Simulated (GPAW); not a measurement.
Write an ASE script for GPAW 26.7.0 that does the following.

```
Task                : relaxation of cell and atoms
Functional          : PBEsol
Potentials or basis : PAW data sets generated in the run's folder for this functional
Cutoff              : 800 eV
Basis               : pw
k mesh              : 8 × 8 × 8
Occupations         : fermi-dirac, width 0.05 eV
Spin                : no spin polarisation
Target pressure     : 10 GPa
Maxiter             : 150
Optimizer           : BFGS
Fmax                : 0.02 eV/Å
Max steps           : 60
Target pressure     : 10 GPa
Convergence         : density=1e-05 forces=0.0001
```

The structure of GaF lies in POSCAR:

```
GaF
1.0
    3.1659200000      0.0000000000      0.0000000000
    0.0000000000      3.1659200000      0.0000000000
    0.0000000000      0.0000000000      3.1659200000
Ga F
1 1
Direct
    0.0000000000      0.0000000000      0.0000000000
    0.5000000000      0.5000000000      0.5000000000
```

The cell was built by a generator and needn't be a form met in nature.

One way to write it, as run:

run.py

```python
from ase.filters import FrechetCellFilter
from ase.io import read, write
from ase.optimize import BFGS
from ase.units import GPa
from gpaw import GPAW, PW, setup_paths

setup_paths.insert(0, '.')

atoms = read('POSCAR')

calc = GPAW(mode=PW(800),
            xc='PBEsol',
            kpts={'size': (8, 8, 8), 'gamma': True},
            occupations={'name': 'fermi-dirac', 'width': 0.05},
            nbands=13,
            convergence={'density': 1e-05, 'forces': 0.0001},
            maxiter=150,
            txt='gpaw.txt')
atoms.calc = calc
opt = BFGS(FrechetCellFilter(atoms, scalar_pressure=10 * GPa), trajectory='relax.traj', logfile='-')
done = opt.run(fmax=0.02, steps=60)
calc.write('gs.gpw')
write('result.traj', atoms)
print('Converged:', done)
print('Cell:', atoms.cell.cellpar().round(4))
print('Volume:', round(atoms.get_volume(), 4))
print(atoms.get_scaled_positions().round(5))
```

Potentials or basis: PAW data sets generated in the run's folder for this functional, pw.

Command:

```bash
$ gpaw-setup -f PBEsol F Ga
$ OMP_NUM_THREADS=1 python run.py
```

Results of the run:

```
Relaxed volume                                         : 12.59 Å³/atom
Relaxed cell                                           : a = 2.931 Å, b = 2.931 Å, c = 2.931 Å, α = 90.00°, β = 90.00°, γ = 90.00°
Space group after relaxing (to 0.05 Å)                 : Pm-3m (No. 221)
Energy change on relaxing (the enthalpy is what falls) : +33.8 meV/atom
Ionic steps                                            : 5
Pressure after relaxing                                : 9.8 GPa
Band gap on the k mesh                                 : none (metal or under the smearing width)
```

Caveat: the data sets keep Ga 3d, Li 1s and Be 1s frozen, and some such compounds lay over 1.5 % in volume off other programs; the real-space grid changes only in steps as the cell moves; the volume moved by over 15 % at a fixed basis, so the end points are rough.

Run time: 46 s on 1 thread of Arm Neoverse V2, with other jobs on the host, peak memory 0.2 GiB.
